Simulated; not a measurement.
# Sn2Ge61P (Ge with 2 of 64 sites taken by Sn and 1 by P): the cost of one run

Computed with an electronic-structure code (DFT LDA, scalar-relativistic, plane waves, PAW, and further levels as typed in the inputs, unless a step's input says otherwise).

4 further runs of the same task are left out: 4 that didn't finish.

### 1 Starting point

The structure is triclinic, space group P1 (No. 1). The conventional cell has a = 11.243 Å, b = 11.243 Å, c = 11.243 Å, α = 90.00°, β = 90.00°, γ = 90.00°. Around Sn (site symmetry 1) lie 4 Ge at 2.41 to 2.44 Å. Sn (site symmetry 1) is surrounded by 4 Ge at 2.43 to 2.45 Å. Around P (site symmetry 1) lie 4 Ge at 2.43 to 2.44 Å. Ge (site symmetry 1) has 4 Ge at 2.42 to 2.45 Å as nearest neighbours. Ge (site symmetry 1) is surrounded by 4 Ge at 2.44 to 2.45 Å. Ge (site symmetry 1) is surrounded by 3 Ge at 2.42 to 2.44 Å and 1 P at 2.43 Å. Only part of the 64 independent sites is listed.

As a file:

```
Sn P Ge
1.0
    11.24340    0.00000    0.00000
     0.00000   11.24340    0.00000
     0.00000    0.00000   11.24340
Sn P Ge
2 1 61
Direct
  0.00039 0.74971 0.25216
  0.99978 0.00010 0.50141
  0.99919 0.99947 0.00017
  0.99971 0.24894 0.24982
  0.24968 0.00054 0.24852
  0.24938 0.25102 0.00165
  0.12366 0.12557 0.12413
  0.12424 0.37422 0.37462
  0.37589 0.12563 0.37505
  0.37468 0.37500 0.12491
  0.00071 0.24944 0.74999
  0.24991 0.99995 0.75022
  0.25018 0.25119 0.49992
  0.12639 0.12473 0.62458
  0.12509 0.37532 0.87524
  0.37615 0.12601 0.87544
  0.37470 0.37491 0.62626
  0.00020 0.49883 0.99939
  0.24949 0.50102 0.24990
  0.25201 0.75058 0.00011
  0.12461 0.62586 0.12479
  0.12427 0.87551 0.37501
  0.37606 0.62493 0.37246
  0.37570 0.87333 0.12637
  0.00162 0.49962 0.49896
  0.99876 0.75078 0.74982
  0.24947 0.49978 0.75186
  0.25031 0.75066 0.50069
  0.12591 0.62594 0.62437
  0.12481 0.87432 0.87437
  0.37602 0.62455 0.87493
  0.37438 0.87447 0.62570
  0.49960 0.99957 0.00044
  0.50045 0.25070 0.25015
  0.74844 0.00056 0.25044
  0.75091 0.24925 0.00224
  0.62390 0.12565 0.12504
  0.62457 0.37573 0.37475
  0.87292 0.12396 0.37541
  0.87699 0.37368 0.12498
  0.50129 0.00054 0.49967
  0.49874 0.24842 0.74933
  0.74967 0.99800 0.74849
  0.75027 0.24964 0.49933
  0.62464 0.12428 0.62582
  0.62646 0.37684 0.87563
  0.87566 0.12630 0.87655
  0.87630 0.37608 0.62444
  0.49858 0.50078 0.99992
  0.49995 0.74921 0.24884
  0.75125 0.50041 0.24905
  0.75035 0.75027 0.00046
  0.62699 0.62497 0.12386
  0.62503 0.87443 0.37549
  0.87519 0.62531 0.37450
  0.87537 0.87455 0.12546
  0.49973 0.49901 0.50044
  0.49937 0.75128 0.75039
  0.75042 0.50009 0.74995
  0.74788 0.75109 0.49928
  0.62585 0.62443 0.62487
  0.62480 0.87408 0.87485
  0.87542 0.62463 0.87388
  0.87449 0.87522 0.62602
```

### 2 Relaxing cell and atoms: Sn2Ge61P defect cell, no spin

Input file input.yaml:

```yaml
crystal:
  lattice:
    - [11.2434, 0.0, 0.0]
    - [0.0, 11.2434, 0.0]
    - [0.0, 0.0, 11.2434]
  atoms:
    - { symbol: Sn, position: [0.0003924324, 0.7497057206, 0.2521619538] }
    - { symbol: Sn, position: [-0.0002242134, 9.74882e-05, 0.5014074756] }
    - { symbol: P, position: [-0.000808681, -0.000526208, 0.0001668563] }
    - { symbol: Ge, position: [-0.0002933899, 0.2489391424, 0.2498177806] }
    - { symbol: Ge, position: [0.2496808537, 0.0005367341, 0.2485193193] }
    - { symbol: Ge, position: [0.2493772533, 0.2510240595, 0.00165193] }
    - { symbol: Ge, position: [0.1236559408, 0.1255735343, 0.1241278369] }
    - { symbol: Ge, position: [0.1242379057, 0.3742245413, 0.3746242169] }
    - { symbol: Ge, position: [0.3758862442, 0.1256336351, 0.3750526035] }
    - { symbol: Ge, position: [0.3746768674, 0.3750029251, 0.1249057843] }
    - { symbol: Ge, position: [0.0007053501, 0.2494382734, 0.7499944902] }
    - { symbol: Ge, position: [0.2499101094, -4.65234e-05, 0.7502216568] }
    - { symbol: Ge, position: [0.250175801, 0.2511872286, 0.4999227319] }
    - { symbol: Ge, position: [0.1263888435, 0.1247279711, 0.6245751006] }
    - { symbol: Ge, position: [0.1250895976, 0.3753161308, 0.8752397962] }
    - { symbol: Ge, position: [0.376149086, 0.1260133438, 0.8754397606] }
    - { symbol: Ge, position: [0.3747008589, 0.3749105125, 0.6262570913] }
    - { symbol: Ge, position: [0.0001967858, 0.4988341844, -0.0006133067] }
    - { symbol: Ge, position: [0.2494863536, 0.5010247832, 0.2499046872] }
    - { symbol: Ge, position: [0.2520101631, 0.7505840044, 0.0001110045] }
    - { symbol: Ge, position: [0.1246124803, 0.6258646667, 0.1247859089] }
    - { symbol: Ge, position: [0.1242670158, 0.8755053033, 0.3750113474] }
    - { symbol: Ge, position: [0.3760575633, 0.6249345453, 0.372456563] }
    - { symbol: Ge, position: [0.3757020709, 0.8733299172, 0.1263685861] }
    - { symbol: Ge, position: [0.0016199412, 0.4996201937, 0.4989641017] }
    - { symbol: Ge, position: [-0.0012425726, 0.7507761483, 0.7498202339] }
    - { symbol: Ge, position: [0.2494678123, 0.4997834999, 0.7518575473] }
    - { symbol: Ge, position: [0.2503085538, 0.7506632575, 0.5006909899] }
    - { symbol: Ge, position: [0.1259057946, 0.6259439773, 0.6243681036] }
    - { symbol: Ge, position: [0.1248086097, 0.8743233717, 0.8743674838] }
    - { symbol: Ge, position: [0.3760152692, 0.6245537333, 0.8749296019] }
    - { symbol: Ge, position: [0.3743837929, 0.8744722212, 0.6257010672] }
    - { symbol: Ge, position: [0.4996038298, -0.0004288028, 0.0004389755] }
    - { symbol: Ge, position: [0.5004451388, 0.2507047891, 0.2501518797] }
    - { symbol: Ge, position: [0.7484402042, 0.0005605924, 0.2504432193] }
    - { symbol: Ge, position: [0.7509055425, 0.2492471418, 0.0022420332] }
    - { symbol: Ge, position: [0.6239039026, 0.12564656, 0.1250408731] }
    - { symbol: Ge, position: [0.624566739, 0.3757258768, 0.374749693] }
    - { symbol: Ge, position: [0.872922673, 0.1239618101, 0.375407046] }
    - { symbol: Ge, position: [0.8769904705, 0.3736825523, 0.1249849287] }
    - { symbol: Ge, position: [0.5012902979, 0.0005397569, 0.4996659188] }
    - { symbol: Ge, position: [0.4987353251, 0.248415825, 0.7493348046] }
    - { symbol: Ge, position: [0.7496723326, -0.0020003897, 0.7484936273] }
    - { symbol: Ge, position: [0.7502700682, 0.2496362378, 0.4993286456] }
    - { symbol: Ge, position: [0.6246375481, 0.1242772429, 0.6258249428] }
    - { symbol: Ge, position: [0.6264585927, 0.3768442958, 0.8756313018] }
    - { symbol: Ge, position: [0.8756645255, 0.1263012927, 0.8765461949] }
    - { symbol: Ge, position: [0.8763031689, 0.3760782178, 0.6244355333] }
    - { symbol: Ge, position: [0.4985772111, 0.5007801491, -8.34556e-05] }
    - { symbol: Ge, position: [0.4999504856, 0.7492089397, 0.2488429199] }
    - { symbol: Ge, position: [0.751247102, 0.5004136658, 0.2490527486] }
    - { symbol: Ge, position: [0.7503472443, 0.7502718041, 0.0004641385] }
    - { symbol: Ge, position: [0.6269862949, 0.6249691356, 0.1238618895] }
    - { symbol: Ge, position: [0.6250325014, 0.8744251236, 0.3754879021] }
    - { symbol: Ge, position: [0.8751872587, 0.6253081824, 0.3744956586] }
    - { symbol: Ge, position: [0.8753679303, 0.8745461728, 0.125460056] }
    - { symbol: Ge, position: [0.4997322828, 0.4990052774, 0.5004433922] }
    - { symbol: Ge, position: [0.4993719926, 0.7512842033, 0.75039397] }
    - { symbol: Ge, position: [0.750415982, 0.5000901371, 0.7499472117] }
    - { symbol: Ge, position: [0.7478772455, 0.7510870115, 0.499276098] }
    - { symbol: Ge, position: [0.6258505095, 0.6244321019, 0.6248727018] }
    - { symbol: Ge, position: [0.6248006032, 0.8740763512, 0.8748472801] }
    - { symbol: Ge, position: [0.8754236674, 0.6246316254, 0.8738757108] }
    - { symbol: Ge, position: [0.874490176, 0.8752221902, 0.6260203338] }
scf:
  occupations: { method: gaussian, width: 0.05 }
output:
  forces: true
  stress: false
  eigenvalues: true
hamiltonian:
  xc: lda
relax:
  f_tol: 0.01
  max_steps: 80
  cell: { stress_tol: 0.03, fix: [shape] }
kpoints:
  mp_grid: { grid: [2, 2, 2] }
```

On the command line:

```console
$ dft run input.yaml --threads 8 --pin off --max-ram 16384MiB --backend cpu --events-out ev --progress --plain --runs-dir out
```

**Question.** How long does this run take on 8 threads of AMD EPYC 7R43 (Zen 3), shared host, and how much memory does it need?

About 12 min, with a peak of 12 GiB.
